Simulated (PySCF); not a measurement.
# C₂H₃BCl₂O: core binding energies at several levels of theory, part 3 of 4

PySCF 2.14.0. Atoms count from 0. The steps go on from the part before.

## (7) Core-electron binding energies: HF, X2C

What the job is given:

```
{"job": {"kind": "xps", "xc": "HF"}, "charge": 0, "multiplicity": 1}
O     -1.164110     2.013804     0.244884
C     -0.781324     0.929402     0.584606
C     -0.430152    -0.177154    -0.377952
B      1.062031    -0.648239    -0.284362
Cl     1.822520    -0.900042     1.275228
Cl     2.000711    -0.954314    -1.723724
H     -0.646357     0.673453     1.666254
H     -1.024934    -1.067236    -0.090289
H     -0.709067     0.118380    -1.398259
```

Level: delta-SCF UKS HF, pcX-2 on the ionised atom, pcseg-1 elsewhere, spin-free X2C.

Standard output:

```text
ground state, core basis on atom 0 (O), 138 functions
  cycle   1  E = -1098.45777612  |g| = 8.47e-01
  cycle   2  E = -1098.55274064  |g| = 7.07e-01
  cycle   3  E = -1098.64744499  |g| = 7.67e-02
  cycle   4  E = -1098.64998470  |g| = 3.36e-02
  cycle   5  E = -1098.65044733  |g| = 9.86e-03
  cycle   6  E = -1098.65052369  |g| = 4.79e-03
  cycle   7  E = -1098.65053726  |g| = 1.57e-03
  cycle   8  E = -1098.65053872  |g| = 3.89e-04
  E(ground) = -1098.65053872 Eh
hole in O 1s of atom 0
  cycle   1  E = -1078.06297726  |g| = 2.19e+00
  cycle   2  E = -1078.57430666  |g| = 1.21e+00
  cycle   3  E = -1078.88352341  |g| = 1.16e-01
  cycle   4  E = -1078.88860093  |g| = 3.16e-02
  cycle   5  E = -1078.88929501  |g| = 1.53e-02
  cycle   6  E = -1078.88960198  |g| = 5.44e-03
  cycle   7  E = -1078.88964007  |g| = 2.71e-03
  cycle   8  E = -1078.88965164  |g| = 1.33e-03
  cycle   9  E = -1078.88965510  |g| = 3.48e-04
  E(ion) = -1078.88965510 Eh   <S^2> = 0.7731   hole on atom = 1.000   binding energy = 537.721 eV
ground state, core basis on atom 1 (C), 138 functions
  cycle   1  E = -1098.62736341  |g| = 4.68e-02
  cycle   2  E = -1098.62755676  |g| = 3.16e-02
  cycle   3  E = -1098.62772942  |g| = 4.15e-03
  cycle   4  E = -1098.62773370  |g| = 5.51e-04
  cycle   5  E = -1098.62773387  |g| = 2.19e-04
  E(ground) = -1098.62773387 Eh
hole in C 1s of atom 1
  cycle   1  E = -1087.27017220  |g| = 1.48e+00
  cycle   2  E = -1087.53527830  |g| = 9.13e-01
  cycle   3  E = -1087.78285641  |g| = 2.34e-01
  cycle   4  E = -1087.80284735  |g| = 7.15e-02
  cycle   5  E = -1087.80584054  |g| = 3.05e-02
  cycle   6  E = -1087.80817619  |g| = 2.93e-02
  cycle   7  E = -1087.80945615  |g| = 2.97e-02
  cycle   8  E = -1087.80598639  |g| = 2.66e-02
  cycle   9  E = -1087.79847274  |g| = 1.57e-02
  cycle  10  E = -1087.79799525  |g| = 9.54e-03
[... 30 cycles left out ...]
  cycle  41  E = -1087.79668386  |g| = 7.88e-03
  cycle  42  E = -1087.79612670  |g| = 1.01e-02
  cycle  43  E = -1087.79619012  |g| = 9.85e-03
  cycle  44  E = -1087.79680383  |g| = 7.38e-03
  cycle  45  E = -1087.79840649  |g| = 7.11e-03
  cycle  46  E = -1087.79533035  |g| = 1.36e-02
  cycle  47  E = -1087.79661530  |g| = 8.13e-03
  cycle  48  E = -1087.79621612  |g| = 9.75e-03
  cycle  49  E = -1087.79636394  |g| = 9.13e-03
  cycle  50  E = -1087.79648854  |g| = 8.62e-03
hole again with damping 0.5
  cycle   1  E = -1087.27017220  |g| = 1.48e+00
  cycle   2  E = -1087.53527830  |g| = 9.13e-01
  cycle   3  E = -1087.79773653  |g| = 1.10e-01
  cycle   4  E = -1087.80252003  |g| = 5.32e-02
  cycle   5  E = -1087.80410964  |g| = 3.82e-02
  cycle   6  E = -1087.80629617  |g| = 2.98e-02
  cycle   7  E = -1087.80853227  |g| = 2.94e-02
  cycle   8  E = -1087.80998203  |g| = 3.00e-02
  cycle   9  E = -1087.80262355  |g| = 2.22e-02
  cycle  10  E = -1087.79859618  |g| = 1.38e-02
[... 60 cycles left out ...]
  cycle  71  E = -1087.79733241  |g| = 6.10e-03
  cycle  72  E = -1087.79764407  |g| = 5.92e-03
  cycle  73  E = -1087.79728681  |g| = 6.27e-03
  cycle  74  E = -1087.79722911  |g| = 6.39e-03
  cycle  75  E = -1087.79716562  |g| = 6.52e-03
  cycle  76  E = -1087.79720143  |g| = 6.44e-03
  cycle  77  E = -1087.79688828  |g| = 7.31e-03
  cycle  78  E = -1087.79892489  |g| = 8.70e-03
  cycle  79  E = -1087.79721177  |g| = 6.38e-03
  cycle  80  E = -1087.79722219  |g| = 6.36e-03
hole again, all orbitals by overlap
  cycle   1  E = -1087.27017220  |g| = 1.48e+00
  cycle   2  E = -1087.53527830  |g| = 9.13e-01
  cycle   3  E = -1087.79773653  |g| = 1.10e-01
  cycle   4  E = -1087.80252003  |g| = 5.32e-02
  cycle   5  E = -1087.80410964  |g| = 3.82e-02
  cycle   6  E = -1087.80629617  |g| = 2.98e-02
  cycle   7  E = -1087.80853227  |g| = 2.94e-02
  cycle   8  E = -1087.80998203  |g| = 3.00e-02
  cycle   9  E = -1087.80262355  |g| = 2.22e-02
  cycle  10  E = -1087.79859618  |g| = 1.38e-02
[... 60 cycles left out ...]
  cycle  71  E = -1087.79733241  |g| = 6.10e-03
  cycle  72  E = -1087.79764407  |g| = 5.92e-03
  cycle  73  E = -1087.79728681  |g| = 6.27e-03
  cycle  74  E = -1087.79722911  |g| = 6.39e-03
  cycle  75  E = -1087.79716562  |g| = 6.52e-03
  cycle  76  E = -1087.79720143  |g| = 6.44e-03
  cycle  77  E = -1087.79688828  |g| = 7.31e-03
  cycle  78  E = -1087.79892489  |g| = 8.70e-03
  cycle  79  E = -1087.79721177  |g| = 6.38e-03
  cycle  80  E = -1087.79722219  |g| = 6.36e-03
  E(ion) = -1087.79722219 Eh   <S^2> = 0.9237   hole on atom = 1.000   binding energy = 294.713 eV
ground state, core basis on atom 2 (C), 138 functions
  cycle   1  E = -1098.62179640  |g| = 2.64e-02
  cycle   2  E = -1098.62187544  |g| = 4.43e-03
  cycle   3  E = -1098.62188050  |g| = 1.86e-03
  cycle   4  E = -1098.62188144  |g| = 4.31e-04
  E(ground) = -1098.62188144 Eh
hole in C 1s of atom 2
  cycle   1  E = -1087.35997231  |g| = 1.50e+00
  cycle   2  E = -1087.69859000  |g| = 7.89e-01
  cycle   3  E = -1087.90411643  |g| = 1.43e-01
  cycle   4  E = -1087.91116504  |g| = 5.95e-02
  cycle   5  E = -1087.91263338  |g| = 1.62e-02
  cycle   6  E = -1087.91302825  |g| = 9.17e-03
  cycle   7  E = -1087.91320750  |g| = 3.80e-03
  cycle   8  E = -1087.91323733  |g| = 1.25e-03
  cycle   9  E = -1087.91324060  |g| = 7.35e-04
  cycle  10  E = -1087.91324206  |g| = 6.49e-04
  cycle  11  E = -1087.91324368  |g| = 6.24e-04
  cycle  12  E = -1087.91324590  |g| = 6.06e-04
  cycle  13  E = -1087.91325282  |g| = 5.56e-04
  cycle  14  E = -1087.91327372  |g| = 3.76e-04
  cycle  15  E = -1087.91328023  |g| = 1.74e-04
  E(ion) = -1087.91328023 Eh   <S^2> = 0.7891   hole on atom = 1.000   binding energy = 291.396 eV
ground state, core basis on atom 3 (B), 138 functions
  cycle   1  E = -1098.62020301  |g| = 3.39e-02
  cycle   2  E = -1098.62042544  |g| = 9.29e-03
  cycle   3  E = -1098.62044741  |g| = 3.57e-03
  cycle   4  E = -1098.62045116  |g| = 6.18e-04
  cycle   5  E = -1098.62045132  |g| = 2.86e-04
  E(ground) = -1098.62045132 Eh
hole in B 1s of atom 3
  cycle   1  E = -1090.87791247  |g| = 1.16e+00
  cycle   2  E = -1091.00083714  |g| = 7.91e-01
  cycle   3  E = -1091.26932438  |g| = 1.93e-01
  cycle   4  E = -1091.28816989  |g| = 3.63e-02
  cycle   5  E = -1091.28919557  |g| = 2.03e-02
  cycle   6  E = -1091.28970340  |g| = 1.06e-02
  cycle   7  E = -1091.29000730  |g| = 5.04e-03
  cycle   8  E = -1091.29009520  |g| = 2.68e-03
  cycle   9  E = -1091.29012204  |g| = 1.61e-03
  cycle  10  E = -1091.29013360  |g| = 1.02e-03
  cycle  11  E = -1091.29013871  |g| = 8.46e-04
  cycle  12  E = -1091.29014240  |g| = 7.79e-04
  cycle  13  E = -1091.29014686  |g| = 7.27e-04
  cycle  14  E = -1091.29015364  |g| = 6.59e-04
  cycle  15  E = -1091.29016404  |g| = 5.32e-04
  cycle  16  E = -1091.29017660  |g| = 2.46e-04
  E(ion) = -1091.29017660 Eh   <S^2> = 0.8036   hole on atom = 1.000   binding energy = 199.467 eV
ground state, core basis on atom 4 (Cl), 149 functions
  cycle   1  E = -1098.80486963  |g| = 1.16e-01
  cycle   2  E = -1098.80507861  |g| = 9.96e-03
  cycle   3  E = -1098.80508891  |g| = 2.70e-03
  cycle   4  E = -1098.80509043  |g| = 7.93e-04
  cycle   5  E = -1098.80509076  |g| = 3.26e-04
  E(ground) = -1098.80509076 Eh
hole in Cl 1s of atom 4
  cycle   1  E = -993.56666053  |g| = 5.42e+00
  cycle   2  E = -994.66549210  |g| = 1.14e+00
  cycle   3  E = -994.77764793  |g| = 1.04e-01
  cycle   4  E = -994.77969729  |g| = 1.90e-02
  cycle   5  E = -994.77981931  |g| = 7.27e-03
  cycle   6  E = -994.77984502  |g| = 2.57e-03
  cycle   7  E = -994.77984986  |g| = 7.90e-04
  cycle   8  E = -994.77985077  |g| = 2.91e-04
  E(ion) = -994.77985077 Eh   <S^2> = 0.7526   hole on atom = 1.000   binding energy = 2830.671 eV
hole in Cl 2p of atom 4
  cycle   1  E = -1090.74691397  |g| = 1.63e+00
  cycle   2  E = -1091.14694963  |g| = 5.50e-01
  cycle   3  E = -1091.19242716  |g| = 3.19e-02
  cycle   4  E = -1091.19293408  |g| = 1.68e-02
  cycle   5  E = -1091.19307033  |g| = 6.87e-03
  cycle   6  E = -1091.19311555  |g| = 3.09e-03
  cycle   7  E = -1091.19312808  |g| = 1.04e-03
  cycle   8  E = -1091.19312986  |g| = 3.61e-04
  E(ion) = -1091.19312986 Eh   <S^2> = 0.7580   hole on atom = 1.001   binding energy = 207.132 eV
  2p3/2 = 206.577 eV   2p1/2 = 208.183 eV
```

Wall time 1.7 min (1 thread of Arm Neoverse N1, shared host); peak memory 0.56 GiB.

Diagnosis: The run did not converge. Numbers from the part that failed are no properties of the molecule.

## (8) X-ray photoelectron lines: SCAN, X2C

Same as in step 7 but for these lines:

```diff
@@ -1,2 +1,2 @@
-{"job": {"kind": "xps", "xc": "HF"}, "charge": 0, "multiplicity": 1}
+{"job": {"kind": "xps", "basis": "pcX-1"}, "charge": 0, "multiplicity": 1}
 O     -1.164110     2.013804     0.244884
```

Method: delta-SCF UKS SCAN, pcX-1 on the ionised atom, pcseg-1 elsewhere, spin-free X2C.

Standard output:

```text
ground state, core basis on atom 0 (O), 117 functions
  cycle   1  E = -1100.97398583  |g| = 8.41e-01
  cycle   2  E = -1098.46864491  |g| = 2.78e+00
  cycle   3  E = -1101.04300522  |g| = 4.79e-01
  cycle   4  E = -1101.10902106  |g| = 1.44e-01
  cycle   5  E = -1101.11267296  |g| = 7.51e-02
  cycle   6  E = -1101.11421940  |g| = 2.14e-02
  cycle   7  E = -1101.11432550  |g| = 7.12e-03
  cycle   8  E = -1101.11434153  |g| = 2.18e-03
  cycle   9  E = -1101.11434044  |g| = 7.22e-04
  cycle  10  E = -1101.11434036  |g| = 1.35e-04
  E(ground) = -1101.12901590 Eh
hole in O 1s of atom 0
  cycle   1  E = -1080.50722470  |g| = 2.21e+00
  cycle   2  E = -1078.86870014  |g| = 2.37e+00
  cycle   3  E = -1080.82528080  |g| = 8.61e-01
  cycle   4  E = -1081.27597347  |g| = 3.56e-01
  cycle   5  E = -1081.31551064  |g| = 1.38e-01
  cycle   6  E = -1081.32398433  |g| = 3.52e-02
  cycle   7  E = -1081.32460032  |g| = 1.70e-02
  cycle   8  E = -1081.32474924  |g| = 4.26e-03
  cycle   9  E = -1081.32475885  |g| = 1.78e-03
  cycle  10  E = -1081.32475929  |g| = 6.51e-04
  cycle  11  E = -1081.32476413  |g| = 2.67e-04
  E(ion) = -1081.34114942 Eh   <S^2> = 0.7657   hole on atom = 1.000   binding energy = 538.455 eV
ground state, core basis on atom 1 (C), 117 functions
  cycle   1  E = -1101.11165582  |g| = 3.23e-02
  cycle   2  E = -1101.11131955  |g| = 4.97e-02
  cycle   3  E = -1101.11179065  |g| = 1.73e-02
  cycle   4  E = -1101.11184226  |g| = 5.16e-03
  cycle   5  E = -1101.11184964  |g| = 9.82e-04
  cycle   6  E = -1101.11185007  |g| = 2.85e-04
  E(ground) = -1101.12901039 Eh
hole in C 1s of atom 1
  cycle   1  E = -1089.76098741  |g| = 1.49e+00
  cycle   2  E = -1087.28602621  |g| = 2.32e+00
  cycle   3  E = -1088.88572874  |g| = 1.50e+00
  cycle   4  E = -1090.08992402  |g| = 6.93e-01
  cycle   5  E = -1090.24282577  |g| = 3.79e-01
  cycle   6  E = -1090.30592009  |g| = 6.89e-02
  cycle   7  E = -1090.30800054  |g| = 2.57e-02
  cycle   8  E = -1090.30848272  |g| = 9.24e-03
  cycle   9  E = -1090.30860804  |g| = 8.18e-03
  cycle  10  E = -1090.30872403  |g| = 5.20e-03
  cycle  11  E = -1090.30883621  |g| = 3.34e-03
  cycle  12  E = -1090.30888359  |g| = 1.66e-03
  cycle  13  E = -1090.30888618  |g| = 1.13e-03
  cycle  14  E = -1090.30888737  |g| = 4.28e-04
  E(ion) = -1090.32401184 Eh   <S^2> = 0.8344   hole on atom = 1.000   binding energy = 294.019 eV
ground state, core basis on atom 2 (C), 117 functions
  cycle   1  E = -1101.11240362  |g| = 5.01e-02
  cycle   2  E = -1101.11141162  |g| = 8.46e-02
  cycle   3  E = -1101.11281475  |g| = 2.38e-02
  cycle   4  E = -1101.11292411  |g| = 4.69e-03
  cycle   5  E = -1101.11293111  |g| = 1.71e-03
  cycle   6  E = -1101.11293352  |g| = 3.25e-04
  E(ground) = -1101.13061663 Eh
hole in C 1s of atom 2
  cycle   1  E = -1089.84465650  |g| = 1.51e+00
  cycle   2  E = -1088.76531409  |g| = 2.08e+00
  cycle   3  E = -1090.17274188  |g| = 7.35e-01
  cycle   4  E = -1090.28278844  |g| = 5.56e-01
  cycle   5  E = -1090.40282307  |g| = 9.90e-02
  cycle   6  E = -1090.40595702  |g| = 5.85e-02
  cycle   7  E = -1090.40788292  |g| = 6.62e-03
  cycle   8  E = -1090.40790873  |g| = 2.69e-03
  cycle   9  E = -1090.40791479  |g| = 1.12e-03
  cycle  10  E = -1090.40791529  |g| = 8.46e-04
  cycle  11  E = -1090.40791549  |g| = 2.57e-04
  E(ion) = -1090.42275292 Eh   <S^2> = 0.7668   hole on atom = 1.000   binding energy = 291.376 eV
ground state, core basis on atom 3 (B), 117 functions
  cycle   1  E = -1101.10895018  |g| = 3.45e-02
  cycle   2  E = -1101.10861117  |g| = 4.59e-02
  cycle   3  E = -1101.10912084  |g| = 1.51e-02
  cycle   4  E = -1101.10915784  |g| = 8.24e-03
  cycle   5  E = -1101.10917411  |g| = 1.62e-03
  cycle   6  E = -1101.10917185  |g| = 1.82e-04
  E(ground) = -1101.12822373 Eh
hole in B 1s of atom 3
  cycle   1  E = -1093.38537028  |g| = 1.18e+00
  cycle   2  E = -1090.49994772  |g| = 2.46e+00
  cycle   3  E = -1093.47609869  |g| = 8.51e-01
  cycle   4  E = -1093.69199835  |g| = 5.38e-01
  cycle   5  E = -1093.80247631  |g| = 1.72e-01
  cycle   6  E = -1093.81615989  |g| = 4.13e-02
  cycle   7  E = -1093.81155233  |g| = 9.46e-02
  cycle   8  E = -1093.81696418  |g| = 3.47e-02
  cycle   9  E = -1093.81720066  |g| = 3.02e-02
  cycle  10  E = -1093.81777191  |g| = 9.17e-03
  cycle  11  E = -1093.81783272  |g| = 2.19e-03
  cycle  12  E = -1093.81783382  |g| = 1.83e-03
  cycle  13  E = -1093.81783784  |g| = 5.56e-04
  cycle  14  E = -1093.81783779  |g| = 2.20e-04
  E(ion) = -1093.83209630 Eh   <S^2> = 1.0126   hole on atom = 1.000   binding energy = 198.538 eV
ground state, core basis on atom 4 (Cl), 129 functions
  cycle   1  E = -1101.29452744  |g| = 3.13e-01
  cycle   2  E = -1101.29464574  |g| = 2.63e-02
  cycle   3  E = -1101.29454547  |g| = 2.50e-02
  cycle   4  E = -1101.29469771  |g| = 1.14e-02
  cycle   5  E = -1101.29471782  |g| = 5.15e-03
  cycle   6  E = -1101.29472369  |g| = 4.23e-04
  E(ground) = -1101.29607867 Eh
hole in Cl 1s of atom 4
  cycle   1  E = -996.06217259  |g| = 5.47e+00
  cycle   2  E = -994.84149702  |g| = 2.53e+00
  cycle   3  E = -992.18372589  |g| = 2.50e+00
  cycle   4  E = -997.15474134  |g| = 5.48e-01
  cycle   5  E = -997.11523348  |g| = 6.67e-01
  cycle   6  E = -997.29546682  |g| = 1.27e-01
  cycle   7  E = -997.30104911  |g| = 5.14e-02
  cycle   8  E = -997.30248374  |g| = 2.01e-02
  cycle   9  E = -997.30267125  |g| = 9.53e-03
  cycle  10  E = -997.30272774  |g| = 2.01e-03
  cycle  11  E = -997.30273057  |g| = 4.82e-04
  E(ion) = -997.31237704 Eh   <S^2> = 0.7521   hole on atom = 1.000   binding energy = 2829.541 eV
hole in Cl 2p of atom 4
  cycle   1  E = -1093.19754257  |g| = 1.70e+00
  cycle   2  E = -1092.90649240  |g| = 1.43e+00
  cycle   3  E = -1093.27114577  |g| = 8.85e-01
  cycle   4  E = -1093.63718083  |g| = 2.02e-01
  cycle   5  E = -1093.64310915  |g| = 1.62e-01
  cycle   6  E = -1093.65591271  |g| = 3.21e-02
  cycle   7  E = -1093.65632960  |g| = 1.29e-02
  cycle   8  E = -1093.65642310  |g| = 3.29e-03
  cycle   9  E = -1093.65642774  |g| = 1.47e-03
  cycle  10  E = -1093.65642962  |g| = 3.08e-04
  E(ion) = -1093.66617896 Eh   <S^2> = 0.7513   hole on atom = 1.001   binding energy = 207.620 eV
  2p3/2 = 207.024 eV   2p1/2 = 208.667 eV
```

Run time: 39 s. Hardware: 1 thread of Arm Neoverse N1, shared host; peak memory 0.56 GiB.

The holes in one table. −ε is the ground-state orbital energy:

```csv
hole,stands for,environment,ΔSCF (eV; 2p as the shell's mean),−ε (eV),⟨S²⟩
O1s on O0,O0,aldehyde oxygen,538.46,516.7,0.766
C1s on C1,C1,aldehyde carbonyl carbon,294.02,276.5,0.834
C1s on C2,C2,"sp3 CH2 bonded to B, α to a carbonyl",291.38,274.3,0.767
B1s on B3,B3,"boron bonded to C, 2 Cl",198.54 (doubtful),183.2,1.013
Cl1s on Cl4,"Cl4, Cl5",chlorine bonded to B,2829.54,2764.6,0.752
Cl2p on Cl4,"Cl4, Cl5",chlorine bonded to B,207.57,194.3,0.751
```

Each hole run stands for the others of its class of like atoms.

Doubtful: the ion did not converge, its hole moved, or its ⟨S²⟩ is well above 0.75.

With the spin-orbit splitting: Cl4 2p3/2 207.02, 2p1/2 208.67 eV. The table gives each 2p level as the mean over the whole 2p shell (two parts 2p3/2, one part 2p1/2), which differs a little from the single hole in the log.

(Part 3 of 4 ends here.)
